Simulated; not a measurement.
# SiGe2C2: one candidate of a structure search, part 2 of 2

Aim: relax a trial structure of SiGe2C2 and see where it ends.

DFT PBE, scalar-relativistic, plane waves, PAW.

**4. Relaxation on the finer mesh**

The end of the coarse run is made exact in the group found at a tolerance of 0.06 Å and reduced to its primitive cell.

input.yaml reads:

```yaml
crystal:
  lattice:
    - [4.6709671074, 0.0, 0.0]
    - [0.0, 4.6709671074, 0.0]
    - [0.0, 0.0, 4.0414672879]
  atoms:
    - { symbol: Si, position: [0.0, 0.0, 0.0] }
    - { symbol: Ge, position: [0.5, 0.0, 0.0] }
    - { symbol: Ge, position: [0.0, 0.5, 0.0] }
    - { symbol: C, position: [0.5, 0.5, 0.3395385717] }
    - { symbol: C, position: [0.5, 0.5, 0.6604614283] }
basis:
  ecutwfc: 420
kpoints:
  mp_grid: { grid: [8, 8, 10] }
hamiltonian:
  xc: pbe
scf:
  occupations: { method: gaussian, width: 0.1 }
output:
  forces: true
  stress: true
  eigenvalues: true
  write_density: true
  write_potential: true
  elf: true
  volumetric_format: npy
relax:
  adjacent_minimum: "off"
  f_tol: 0.01
  max_steps: 80
  cell: { stress_tol: 0.05 }
```

Launch:

```console
dft run input.yaml --threads 1 --pin off --max-ram 2560MiB --backend cpu --events-out ev --progress --plain --runs-dir out
```

Log (excerpt; [...] marks lines left out):

```text
Warning: RAYON_NUM_THREADS=1 ignored (pool sized by the plan → 1); use --threads N
[...]
Pseudopotentials: kind: paw
Pseudopotential: Si, paw, valence charge 4, recommended cutoff 420 eV (normal), Si.paw
Pseudopotential: Ge, paw, valence charge 14, recommended cutoff 420 eV (normal), Ge.paw
Pseudopotential: C, paw, valence charge 4, recommended cutoff 420 eV (normal), C.paw
Functional definition: PBE
[...]
Crystal: 5 atoms, lattice volume = 88.176 Å³
Basis set: ecut = 420 eV, 1693 PW (Γ), exchange–correlation on 64×64×60 points (8 copies of the dense FFT grid, shifted against one another)
Bands: 25, of which v1, the nominal top of the filled ones, is band 20 counted from 1 (19 counted from 0)
Symmetry: 16 space group operations
Space group: P4/mmm (ITA 123), of the structure as read, at distance tolerance 4.5e-5 Å
k-points: 90 of 640
[...]
        0.000000      -0.025446      -0.000000
       -0.000000      -0.000000      -0.045697
  P = ⅓ Tr σ = -0.0322 GPa (-0.322 kbar)
--- Band table (eV; the first three rows and the last of 90) ---
[... band rows left out ...]
[...]
--- Relaxed structure (3 steps of the walk, 3 accepted, 1 SCFs on fresh bases) ---
  F+E_penalty+E_count = -9720.41376921 eV   max|allowed force component| = 8.993e-3 eV/Å   (the final SCF, on the basis selected at the relaxed cell)
  cell:  # Å, volume = 88.1895 Å³
    - [4.6608837620062245, 3.5369950174284054e-34, 1.9200830094611344e-33]
    - [-5.052850024897722e-35, 4.6608837620062245, 1.0105700049795444e-34]
    - [1.311565310785655e-33, 8.743768738571034e-35, 4.0595718686941495]
  atoms:
    - { symbol: Si, position: [1.5297046477498913e-33, -3.4016343245112134e-35, -1.191355643378209e-35] }
    - { symbol: Ge, position: [0.5, -1.474041540621526e-34, -1.7870334650673122e-35] }
    - { symbol: Ge, position: [1.0503834474778563e-33, 0.5, 8.935167325336567e-36] }
    - { symbol: C, position: [0.5, 0.5, 0.3408139037764564] }
    - { symbol: C, position: [0.5, 0.5, 0.6591860962235436] }
```

Run time: 33 s. Hardware: 1 thread of AMD EPYC 7R43 (Zen 3), shared host; peak memory 0.53 GiB.

Step by step:

| step | E - E(step 1) (eV/cell) | largest force component (eV/Å) | pressure (GPa) | volume (Å³) |
| --- | --- | --- | --- | --- |
| 1 | 0.0000 | 0.2984 | -0.44 | 88.18 |
| 2 | -0.0013 | 0.0605 | -0.18 | 88.43 |
| 3 | -0.0017 | 0.0087 | -0.03 | 88.19 |
| 4 | -0.0017 | 0.0090 | -0.03 | 88.19 |

Step 1 is the start. Step 4 repeats the geometry before it on a plane-wave basis chosen anew for that cell, so its energy need not be comparable with the rows above.

|  | before | after | change |
| --- | --- | --- | --- |
| a (Å) | 4.671 | 4.661 | -0.2 % |
| b (Å) | 4.671 | 4.661 | -0.2 % |
| c (Å) | 4.041 | 4.060 | +0.4 % |
| volume (Å³/atom) | 17.64 | 17.64 | 0.0 % |
| shortest distance (Å) | 1.297 | 1.292 | -0.4 % |
| space group (0.01 Å) | P4/mmm | P4/mmm | same |

The run keeps the 16 symmetry operations of the start, so it could not have lowered the symmetry.

Density in a lattice plane of the grid's cell (edges 4.66 and 4.06 Å, at 0.500 of the third edge), which holds Ge and C.

Ten even steps from ' ' (0.03 e/Å³) to '@' (56.47 e/Å³):
```
++--..                                      ..--
....                                          ..
                                                
                                                
                                                
                                                
                                                
                                                
                                                
                                                
                                                
                                                
                                                
                                                
                                                
....                                          ..
++--..                                      ..--
@@**..                                      ..**
```
Columns run along the first of these edges and rows up along the second, over one cell in 24 and 18 even steps from the bottom left corner. Atoms in the plane (fractional): Ge at (0.00, 0.00), C at (0.50, 0.34), C at (0.50, 0.66).

ELF in the same plane.

Ten even steps from ' ' (0.01) to '@' (0.90):
```
      ::----::....::::------::::....::----::    
  ..::------::--==++####%%####++==--::------::..
--------------==##%%@@@@@@@@@@%%##==------------
====--------==**%%@@@@@@@@@@@@@@%%**==--------==
====----::--==##%%%%##++==++##%%%%##==--::----==
----::::..::++##%%##==      ==##%%##++::..::::--
..........::==**####++--::--++####**==::........
        ..::==**##%%%%%%%%%%%%%%##**==::..      
          ::==**##@@@@@@@@@@@@@@##**==::        
        ..::==**##%%%%%%%%%%%%%%##**==::..      
..........::==**####++--::--++####**==::........
----::::..::++##%%##==      ==##%%##++::..::::--
====----::--==##%%%%##++==++##%%%%##==--::----==
====--------==**%%@@@@@@@@@@@@@@%%**==--------==
--------------==##%%@@@@@@@@@@%%##==------------
  ..::------::--==++####%%####++==--::------::..
      ::----::....::::------::::....::----::    
--    ::----::....              ....::----::    
```
Columns run along the first of these edges and rows up along the second, over one cell in 24 and 18 even steps from the bottom left corner. Atoms in the plane (fractional): Ge at (0.00, 0.00), C at (0.50, 0.34), C at (0.50, 0.66).

Both are smooth fields of the valence electrons: close to the nuclei they are not physical.

Outside the cores ELF peaks at 0.90 on the C–C line, 0.5 Å from C; 0.89 in the shell around C, 0.8 Å from C; 0.84 on the Si–Ge line, 1.0 Å from Si.

**5. Changed: ecutwfc 400 eV, mp_grid.shift [0.5, 0.5, 0.5], mixing.algorithm broyden, mixing.beta 0.5**

input.yaml reads:

```yaml
crystal:
  lattice:
    - [4.660883762, 0.0, 0.0]
    - [0.0, 4.660883762, 0.0]
    - [0.0, 0.0, 4.0595718687]
  atoms:
    - { symbol: Si, position: [0.0, 0.0, 0.0] }
    - { symbol: Ge, position: [0.5, 0.0, 0.0] }
    - { symbol: Ge, position: [0.0, 0.5, 0.0] }
    - { symbol: C, position: [0.5, 0.5, 0.3408139038] }
    - { symbol: C, position: [0.5, 0.5, 0.6591860962] }
basis:
  ecutwfc: "400 eV"
kpoints:
  mp_grid: { grid: [8, 8, 10], shift: [0.5, 0.5, 0.5] }
hamiltonian:
  xc: pbe
scf:
  occupations: { method: gaussian, width: 0.1 }
  mixing: { algorithm: broyden, beta: 0.5 }
output:
  forces: true
  eigenvalues: true
  stress: true
```

Launch:

```console
dft run input.yaml --threads 1 --pin off --max-ram 2560MiB --backend cpu --events-out ev --progress --plain --runs-dir out
```

Log (excerpt; [...] marks lines left out):

```text
Warning: basis.ecutwfc = 400 eV is below the records' recommended 420 eV, and the density's cutoff is lower with it unless basis.ecutrho_ratio is high enough to keep the records' density cutoff: compare with a run at a higher cutoff
Warning: RAYON_NUM_THREADS=1 ignored (pool sized by the plan → 1); use --threads N
[...]
[... 5 set-up lines as earlier in the session ...]
[...]
Crystal: 5 atoms, lattice volume = 88.189 Å³
Basis set: ecut = 400 eV, 1597 PW (Γ), exchange–correlation on 64×64×54 points (8 copies of the dense FFT grid, shifted against one another)
Bands: 25, of which v1, the nominal top of the filled ones, is band 20 counted from 1 (19 counted from 0)
[... 1 set-up line as earlier in the session ...]
[...]
SCF iter  10: F=-9720.374058 eV  HF=-9720.374058 eV  |F-HF|=5.69e-9  |Δ(HF+E_count)|=   2.15e-7  Δρ=3.40e-6  dr2=1.38e-8  ethr=2.50e-10  ⟨swp⟩=4.1  Hψ=4287  notcnv=0
[...]
SCF converged after 10 iterations
Stability not checked: this state was not tested for a lower state beside it, because the mixer in use, unlike msr1, does not test its closes by its own steps (another_mixer; see scf.mixing.algorithm and scf.lower_state_search)
Free energy (F): -9720.374058 eV
[...]
E sigma→0 (E₀):  -9720.370963 eV
Entropy (-TS):   -0.006191 eV (-1.238 meV/atom)
Fermi energy:    6.690646 eV
[...]
--- Forces (eV/Å), atoms counted from 1 ---
  atom   1  Si    -0.00000000     0.00000000     0.00000000
  atom   2  Ge     0.00000000     0.00000000     0.00000000
  atom   3  Ge     0.00000000    -0.00000000     0.00000000
  atom   4  C      0.00000000     0.00000000    -0.03575857
  atom   5  C      0.00000000     0.00000000     0.03575857
[...]
--- Stress (GPa, compression-positive) ---
       -0.485769       0.000000       0.000000
        0.000000      -0.485769       0.000000
        0.000000       0.000000       0.202579
  P = ⅓ Tr σ = -0.2563 GPa (-2.563 kbar)
--- Band table (eV; the first three rows and the last of 50) ---
[... band rows left out ...]
[...]
```

It took 4.8 s on 1 thread of AMD EPYC 7R43 (Zen 3), shared host; peak memory 0.43 GiB.

| run | ending | energy change | pressure (GPa) | gap (eV) | force (eV/Å) | cycles | time |
| --- | --- | --- | --- | --- | --- | --- | --- |
| step 4 | converged | 0 | 0.0 | 0.00 | 0.01 | - | 33 s |
| variant | converged | +7.9 meV/atom | -0.3 | 0.00 | 0.04 | 10 | 4.8 s |

More than one kind of setting changed, and this run alone doesn't tell their shares apart. The log warns that the cutoff is under what these potentials recommend, so the shift holds truncation error. The variant is not converged in its settings.

**6. What came out**

What follows sums up all 2 parts. Changes of volume or cell count from the first structure of part 1.

| quantity | value |
| --- | --- |
| symmetry at the end (tolerance 0.05 Å) | space group P4/mmm (No. 123) |
| conventional cell | a = 4.661 Å, b = 4.661 Å, c = 4.060 Å, α = 90.00°, β = 90.00°, γ = 90.00° |
| volume | 17.64 Å³/atom |
| energy over the elements | +1.45 eV/atom |
| gap on the mesh | none (metal) |

**Reading.** The space group P4/mmm (No. 123) is kept, and the volume per atom grows by 7.8 % from the first guess. The formation energy is positive, so the separate elements lie lower. No finished test with a distortion of lower symmetry is shown, so the end may be a saddle point.
